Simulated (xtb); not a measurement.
# CBr3F (tribromofluoromethane) at GFN2-xTB

What is the vertical singlet–triplet gap of CBr3F (tribromofluoromethane) at GFN2-xTB? 

The results are computed with xtb 6.7.1.

5 further runs of the same task are left out: 5 set aside as unsound or not needed.

## 1. The structure to begin with

The species is CBr3F (5 atoms), meant as a singlet with charge 0. SMILES: `FC(Br)(Br)Br`. The coordinates come from a PBE0-D4/def2-TZVP relaxation.

Bond lengths: F1–C2 1.330 Å, C2–Br3 1.932 Å, C2–Br4 1.932 Å, C2–Br5 1.932 Å. Angles: F1–C2–Br3 108.4°, F1–C2–Br4 108.4°, F1–C2–Br5 108.4°, Br3–C2–Br4 110.5°, Br3–C2–Br5 110.5°, Br4–C2–Br5 110.5°.

## 2. Energy and forces at GFN2-xTB

Input file coord:

```
$coord
      2.262493499969     -1.470603767445      0.150781247484  f
      0.157848823190     -0.102819998441      0.010355699163  c
     -1.839138156270     -0.749144127585      2.998541825511  br
     -1.667815585811     -1.101540255306     -2.990170338779  br
      1.086592521660      3.424127046038     -0.169508433379  br
$end
```

Run with:

```sh
xtb coord -c 0 --grad --gfn 2 --json > out.txt 2> xtb.err
```

Output:

```text
* xtb version 6.7.1
[...]
          :  # basis functions                  38          :
[...]
          :  # electrons                        32          :
[...]
          :  Hamiltonian                  GFN2-xTB          :
[...]
          :  net charge                          0          :
          :  unpaired electrons                  0          :
[...]
   *** convergence criteria satisfied after 12 iterations ***
[...]
         ::                     SUMMARY                     ::
         :::::::::::::::::::::::::::::::::::::::::::::::::::::
         :: total energy             -19.086236726435 Eh    ::
         :: gradient norm              0.008275421908 Eh/a0 ::
         :: HOMO-LUMO gap              3.739743526192 eV    ::
         ::.................................................::
         :: SCC energy               -19.113804038498 Eh    ::
         :: -> isotropic ES            0.019428852355 Eh    ::
         :: -> anisotropic ES          0.009513695190 Eh    ::
         :: -> anisotropic XC         -0.009815970842 Eh    ::
         :: -> dispersion             -0.005346657585 Eh    ::
         :: repulsion energy           0.027567312064 Eh    ::
         :: add. restraining           0.000000000000 Eh    ::
         :: total charge               0.000000000000 e     ::
         :::::::::::::::::::::::::::::::::::::::::::::::::::::
[...]
        16        2.0000           -0.4639923             -12.6259 (HOMO)
        17                         -0.3265593              -8.8861 (LUMO)
[...]
     #   Z          covCN         q      C6AA      α(0)
     1   9 f        1.017    -0.160    10.822     3.887
     2   6 c        3.531     0.321    16.764     6.017
     3  35 br       1.617    -0.054   186.512    22.020
     4  35 br       1.616    -0.054   186.511    22.020
     5  35 br       1.617    -0.054   186.512    22.020
[...]
     #   Z sym  total        # sym  WBO       # sym  WBO       # sym  WBO
 ---------------------------------------------------------------------------
     1   9 f    1.163 --     2 c    1.014
     2   6 c    3.905 --     1 f    1.014     4 br   0.964     5 br   0.964
                             3 br   0.964
     3  35 br   1.130 --     2 c    0.964
     4  35 br   1.130 --     2 c    0.964
     5  35 br   1.130 --     2 c    0.964
 ---------------------------------------------------------------------------
[...]
molecular dipole:
                 x           y           z       tot (Debye)
 q only:       -0.181       0.118      -0.012
   full:        0.289      -0.188       0.019       0.878
molecular quadrupole (traceless):
[...]
          | TOTAL ENERGY              -19.086236726435 Eh   |
          | GRADIENT NORM               0.008275421908 Eh/α |
          | HOMO-LUMO GAP               3.739743526192 eV   |
           -------------------------------------------------
[...]
```

Standard error:

```text
normal termination of xtb
```

Run time: 0.033 s. Hardware: 1 thread of Intel Xeon Platinum 8488C (Sapphire Rapids), shared host.

## 3. The triplet, same level

Input file .CHRG:

```
0
```

Input file .UHF:

```
2
```

coord is that of step 2.

Run with:

```sh
xtb --gfn 2 --grad -- coord > out.txt
```

Output, shortened:

```text
* xtb version 6.7.1
[...]
          :  # basis functions                  38          :
[...]
          :  # electrons                        32          :
[...]
          :  Hamiltonian                  GFN2-xTB          :
[...]
          :  net charge                          0          :
          :  unpaired electrons                  2          :
[...]
   *** convergence criteria satisfied after 23 iterations ***
[...]
         ::                     SUMMARY                     ::
         :::::::::::::::::::::::::::::::::::::::::::::::::::::
         :: total energy             -18.943906654886 Eh    ::
         :: gradient norm              0.105910962747 Eh/a0 ::
         :: HOMO-LUMO gap              1.886804707490 eV    ::
         ::.................................................::
         :: SCC energy               -18.971473966950 Eh    ::
         :: -> isotropic ES            0.014087377920 Eh    ::
         :: -> anisotropic ES          0.007860888021 Eh    ::
         :: -> anisotropic XC         -0.019365675276 Eh    ::
         :: -> dispersion             -0.005389443496 Eh    ::
         :: repulsion energy           0.027567312064 Eh    ::
         :: add. restraining           0.000000000000 Eh    ::
         :: total charge               0.000000000257 e     ::
         :::::::::::::::::::::::::::::::::::::::::::::::::::::
[...]
        17        1.0000           -0.3221977              -8.7674 (HOMO)
        18                         -0.2528589              -6.8806 (LUMO)
[...]
molecular dipole:
                 x           y           z       tot (Debye)
 q only:       -0.319       0.207      -0.021
   full:        0.399      -0.260       0.027       1.213
molecular quadrupole (traceless):
[...]
          | TOTAL ENERGY              -18.943906654886 Eh   |
          | GRADIENT NORM               0.105910962747 Eh/α |
          | HOMO-LUMO GAP               1.886804707490 eV   |
           -------------------------------------------------
[...]
```

Standard error:

```text
normal termination of xtb
```

Run time: 0.038 s. Hardware: 1 thread of Intel Xeon Platinum 8488C (Sapphire Rapids), shared host.

## 4. Outcome

At GFN2-xTB:

| quantity | value |
| --- | --- |
| singlet: total energy | -19.08624 Eh |
| singlet: dipole moment | 0.88 D |
| singlet: HOMO energy | -12.63 eV |
| singlet: LUMO energy | -8.89 eV |
| singlet: HOMO–LUMO gap | 3.74 eV |
| singlet: dispersion energy | -14.04 kJ/mol |
| singlet: largest force on an atom | 0.277 eV/Å |
| singlet: mean polarisability (D4 model) | 76.0 bohr³ |
| triplet: total energy | -18.94391 Eh |
| triplet: dipole moment | 1.21 D |
| triplet: HOMO energy (partly filled) | -8.77 eV |
| triplet: LUMO energy | -6.88 eV |
| triplet: dispersion energy | -14.15 kJ/mol |
| triplet: largest force on an atom | 2.867 eV/Å |
| triplet: mean polarisability (D4 model) | 76.0 bohr³ |
| vertical energy of the triplet above the singlet | 3.873 eV |

**Reading.** The method runs without spin polarisation, so open shells lack the exchange term that lowers high spin: such gaps come out too high and can have the wrong sign. The largest force (singlet) is 0.28 eV/Å: the shape isn't a stationary point for this species at this level. At this shape the triplet lies 3.87 eV (374 kJ/mol) above the singlet.
